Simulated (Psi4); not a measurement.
# CH3F3Si (methyltrifluorosilane): TPSSh/6-311+G(d,p) (density fitting, sweep point 7)

We compute a single-point energy of CH3F3Si (methyltrifluorosilane). 

The results are computed with Psi4 1.11.

## 1. The system as given

CH3F3Si: 8 atoms, total charge 0, spin state singlet. As SMILES, `C[Si](F)(F)F`. The shape is that of a PBE0-D4/def2-TZVP optimisation.

Bond lengths: C1–Si2 1.828 Å, Si2–F3 1.579 Å, Si2–F4 1.579 Å, Si2–F5 1.579 Å, C1–H6 1.092 Å, C1–H7 1.092 Å, C1–H8 1.092 Å. Some angles: C1–Si2–F3 111.8°, C1–Si2–F4 111.8°, C1–Si2–F5 111.8°, F3–Si2–F4 107.1°, F3–Si2–F5 107.1°, F4–Si2–F5 107.1°, Si2–C1–H6 110.5°, Si2–C1–H7 110.5°, Si2–C1–H8 110.5°, H6–C1–H7 108.4°.

## 2. The energy at TPSSh/6-311+G(d,p) (density fitting, sweep point 7)

Contents of ch3f3si.dat:

```
memory 1600 mb

molecule geom {
  0 1
  C     -0.805300    -0.182700     0.524000
  Si     0.702800     0.141500    -0.456400
  F      1.973400    -0.547200     0.179200
  F      0.569400    -0.403000    -1.932400
  F      1.014000     1.686000    -0.557800
  H     -1.002200    -1.255200     0.579500
  H     -0.690300     0.199900     1.540100
  H     -1.669800     0.303700     0.067900
  units angstrom
  symmetry c1
}

set basis 6-311+G**
set scf_type df
set guess sapgau

energy("tpssh")
```

Started as:

```bash
psi4 ch3f3si.dat ch3f3si.out -n 1
```

ch3f3si.out:

```text
Psi4 1.11 release

   => Loading Basis Set <=

    Name: 6-311+G**
    Role: ORBITAL
    Keyword: BASIS

         ---------------------------------------------------------
                                   SCF
                              RKS Reference
                        1 Threads,   1525 MiB Core
         ---------------------------------------------------------

  ==> Geometry <==

    Molecular point group: c1
    Full point group: C1

    Geometry (in Angstrom), charge = 0, multiplicity = 1:

       Center              X                  Y                   Z               Mass
    ------------   -----------------  -----------------  -----------------  -----------------
         C           -1.547167501997    -0.332585366865     1.005834764367    12.000000000000
         SI          -0.039067501997    -0.008385366865     0.025434764367    27.976926534650
         F            1.231532498003    -0.697085366865     0.661034764367    18.998403162730
         F           -0.172467501997    -0.552885366865    -1.450565235633    18.998403162730
         F            0.272132498003     1.536114633135    -0.075965235633    18.998403162730
         H           -1.744067501997    -1.405085366865     1.061334764367     1.007825032230
         H           -1.432167501997     0.050014633135     2.021934764367     1.007825032230
         H           -2.411667501997     0.153814633135     0.549734764367     1.007825032230

  Running in c1 symmetry.

  Rotational constants: A =      0.13409  B =      0.12304  C =      0.12304 [cm^-1]
  Rotational constants: A =   4019.89827  B =   3688.72999  C =   3688.63560 [MHz]
  Nuclear repulsion =  263.834403530790382

  Charge       = 0
  Multiplicity = 1
  Electrons    = 50
  Nalpha       = 25
  Nbeta        = 25

  ==> Algorithm <==

  SCF Algorithm Type is DF.
  DIIS enabled.
  MOM disabled.
  Fractional occupation disabled.
  Guess Type is SAPGAU.
  Energy threshold   = 1.00e-06
  Density threshold  = 1.00e-06
  Integral threshold = 1.00e-12

  ==> Primary Basis <==

  Basis Set: 6-311+G**
    Blend: 6-311+G**
    Number of shells: 66
    Number of basis functions: 136
    Number of Cartesian functions: 141
    Spherical Harmonics?: true
    Max angular momentum: 2

  ==> DFT Potential <==

   => LibXC <=

    Version 7.1.2

   => Composite Functional: TPSSH <=

    TPSSh Hyb-GGA Exchange-Correlation Functional

    Deriv               =              1
    GGA                 =           TRUE
    Meta                =           TRUE

    Exchange Hybrid     =           TRUE
    MP2 Hybrid          =          FALSE

   => Exchange Functionals <=

    0.9000   Tao, Perdew, Staroverov & Scuseria

   => Exact (HF) Exchange <=

    0.1000               HF

   => Correlation Functionals <=

    1.0000   Tao, Perdew, Staroverov & Scuseria

   => LibXC Density Thresholds  <==

    XC_HYB_MGGA_XC_TPSSH:  1.00E-15

   => Molecular Quadrature <=

    Radial Scheme          =       TREUTLER
    Pruning Scheme         =           NONE
    Nuclear Scheme         =       TREUTLER

    Blocking Scheme        =         OCTREE
    BS radius alpha        =              1
    Pruning alpha          =              1
    Radial Points          =             75
    Spherical Points       =            302
    Total Points           =         174065
    Total Blocks           =           1373
    Max Points             =            256
    Max Functions          =            132
    Weights Tolerance      =       1.00E-15

   => Loading Basis Set <=

    Name: (6-311+G** AUX)
    Role: JKFIT
    Keyword: DF_BASIS_SCF

   => Loading Basis Set <=

    Name: SAP_HELFEM_LARGE
    Role: ORBITAL
    Keyword: SAPGAU_BASIS

  ==> Integral Setup <==

  DFHelper Memory: AOs need 0.094 GiB; user supplied 0.094 GiB.
  SCF_SUBTYPE=INCORE selected. In-core MEM_DF algorithm will be used.
  Using in-core AOs.

  ==> MemDFJK: Density-Fitted J/K Matrices <==

    J tasked:                   Yes
    K tasked:                   Yes
    wK tasked:                   No
    Memory [MiB]:                96
    Algorithm:                 Core
    Schwarz Cutoff:           1E-12
    Mask sparsity (%):       3.1466
    Fitting Condition:        1E-10

   => Auxiliary Basis Set <=

  Basis Set: (6-311+G** AUX)
    Blend: HEAVY-AUG-CC-PVTZ-JKFIT
    Number of shells: 192
    Number of basis functions: 652
    Number of Cartesian functions: 809
    Spherical Harmonics?: true
    Max angular momentum: 4

  Cached 50.0% of DFT collocation blocks in 0.581 [GiB].

  Minimum eigenvalue in the overlap matrix is 5.1856434407E-04.
  Reciprocal condition number of the overlap matrix is 6.1952095306E-05.
    Using symmetric orthogonalization.

  ==> Pre-Iterations <==

   -------------------------------------------------------
    Irrep   Nso     Nmo     Nalpha   Nbeta   Ndocc  Nsocc
   -------------------------------------------------------
     A        136     136      25      25      25       0
   -------------------------------------------------------
    Total     136     136      25      25      25       0
   -------------------------------------------------------

  ==> Iterations <==

                           Total Energy        Delta E     RMS |[F,P]|

   @DF-RKS iter   1:  -628.82129867310141   -6.28821e+02   8.84900e-03 DIIS/ADIIS
   @DF-RKS iter   2:  -628.75459311380723    6.67056e-02   7.10676e-03 DIIS/ADIIS
   @DF-RKS iter   3:  -629.23530119782822   -4.80708e-01   1.55591e-03 DIIS/ADIIS
   @DF-RKS iter   4:  -629.25605939712909   -2.07582e-02   3.97652e-04 DIIS/ADIIS
   @DF-RKS iter   5:  -629.25730487520809   -1.24548e-03   5.96307e-05 DIIS
   @DF-RKS iter   6:  -629.25732740838203   -2.25332e-05   8.62166e-06 DIIS
   @DF-RKS iter   7:  -629.25732774224548   -3.33863e-07   4.29801e-06 DIIS
   @DF-RKS iter   8:  -629.25732783738056   -9.51351e-08   1.75537e-06 DIIS
   @DF-RKS iter   9:  -629.25732785409002   -1.67095e-08   1.43084e-07 DIIS
  Energy and wave function converged.

  ==> Post-Iterations <==

   Electrons on quadrature grid:
      Ntotal   =   50.0000123301 ; deviation = 1.233e-05

    Orbital Energies [Eh]
    ---------------------

    Doubly Occupied:

       1A    -66.075510     2A    -24.613068     3A    -24.613044
       4A    -24.613026     5A    -10.128515     6A     -5.309769
       7A     -3.659317     8A     -3.659317     9A     -3.654661
      10A     -1.213002    11A     -1.185544    12A     -1.185516
      13A     -0.721442    14A     -0.564854    15A     -0.500176
      16A     -0.500164    17A     -0.472564    18A     -0.445805
      19A     -0.445799    20A     -0.433497    21A     -0.433482
      22A     -0.406858    23A     -0.406841    24A     -0.403323
      25A     -0.358820

    Virtual:

      26A     -0.014961    27A      0.027692    28A      0.030577
      29A      0.030583    30A      0.053530    31A      0.053534
      32A      0.064750    33A      0.090642    34A      0.090649
      35A      0.104797    36A      0.123208    37A      0.133751
      38A      0.133775    39A      0.165290    40A      0.233440
      41A      0.233442    42A      0.260023    43A      0.277140
      44A      0.277149    45A      0.287889    46A      0.291570
      47A      0.291577    48A      0.297369    49A      0.309163
      50A      0.366828    51A      0.366831    52A      0.372002
      53A      0.389699    54A      0.406489    55A      0.406507
      56A      0.443922    57A      0.443937    58A      0.492187
      59A      0.598779    60A      0.598809    61A      0.631654
      62A      0.633782    63A      0.633798    64A      0.709332
      65A      0.845658    66A      0.879331    67A      0.934339
      68A      0.934380    69A      1.085326    70A      1.085335
      71A      1.248373    72A      1.248390    73A      1.262200
      74A      1.300619    75A      1.309534    76A      1.309543
      77A      1.343226    78A      1.343250    79A      1.397222
      80A      1.426895    81A      1.426909    82A      1.435695
      83A      1.450088    84A      1.556454    85A      1.556471
      86A      1.703405    87A      1.712824    88A      1.712853
      89A      1.984285    90A      1.997389    91A      1.997426
      92A      2.029715    93A      2.187504    94A      2.187532
      95A      2.463846    96A      2.507929    97A      2.507955
      98A      2.581476    99A      2.581578   100A      2.872753
     101A      3.198588   102A      3.716730   103A      3.738577
     104A      3.738689   105A      3.747663   106A      3.749382
     107A      3.749484   108A      3.764614   109A      3.764810
     110A      3.768573   111A      3.812575   112A      3.812692
     113A      3.879157   114A      3.910508   115A      3.910585
     116A      4.011365   117A      4.259454   118A      4.259511
     119A      5.760235   120A      6.252911   121A      6.252986
     122A      6.319003   123A      6.319161   124A      6.321682
     125A      6.343301   126A      6.406078   127A      6.406206
     128A      6.410108   129A     11.425769   130A     11.425833
     131A     11.426620   132A     24.022095   133A     66.998346
     134A     66.998352   135A     67.005387   136A    141.466624

    Final Occupation by Irrep:
              A
    DOCC [    25 ]
    NA   [    25 ]
    NB   [    25 ]

  @DF-RKS Final Energy:  -629.25732785409002

   => Energetics <=

    Nuclear Repulsion Energy =            263.8344035307903823
    One-Electron Energy =               -1397.7267165472592296
    Two-Electron Energy =                 558.0385472583608362
    DFT Exchange-Correlation Energy =     -53.4035620959818900
    Empirical Dispersion Energy =           0.0000000000000000
    VV10 Nonlocal Energy =                  0.0000000000000000
    Total Energy =                       -629.2573278540900219

Computation Completed

Properties will be evaluated at   0.000000,   0.000000,   0.000000 [a0]

Properties computed using the SCF density matrix

 Multipole Moments:

 ------------------------------------------------------------------------------------
     Multipole            Electronic (a.u.)      Nuclear  (a.u.)        Total (a.u.)
 ------------------------------------------------------------------------------------

 L = 1.  Multiply by 2.5417464519 to convert [e a0] to [Debye]
 Dipole X            :          5.6699600           -6.4951306           -0.8251706
 Dipole Y            :          1.2190406           -1.3962588           -0.1772182
 Dipole Z            :         -3.6861636            4.2228542            0.5366906
 Magnitude           :                                                    1.0001748

 ------------------------------------------------------------------------------------

	total time  =         14 seconds =       0.23 minutes

    Psi4 run time: 0:00:14.54
```

Wall time 16 s (1 thread of Intel Xeon Platinum 8488C (Sapphire Rapids), shared host); peak memory 0.9 GiB.

## 3. Outcome

Level: TPSSh/6-311+G** (density fitting, sweep point 7).

| quantity | value |
| --- | --- |
| total energy | -629.25733 Eh |
| dipole moment | 2.54 D |
| HOMO energy | -9.76 eV |
| LUMO energy | -0.41 eV |
| HOMO–LUMO gap | 9.36 eV |
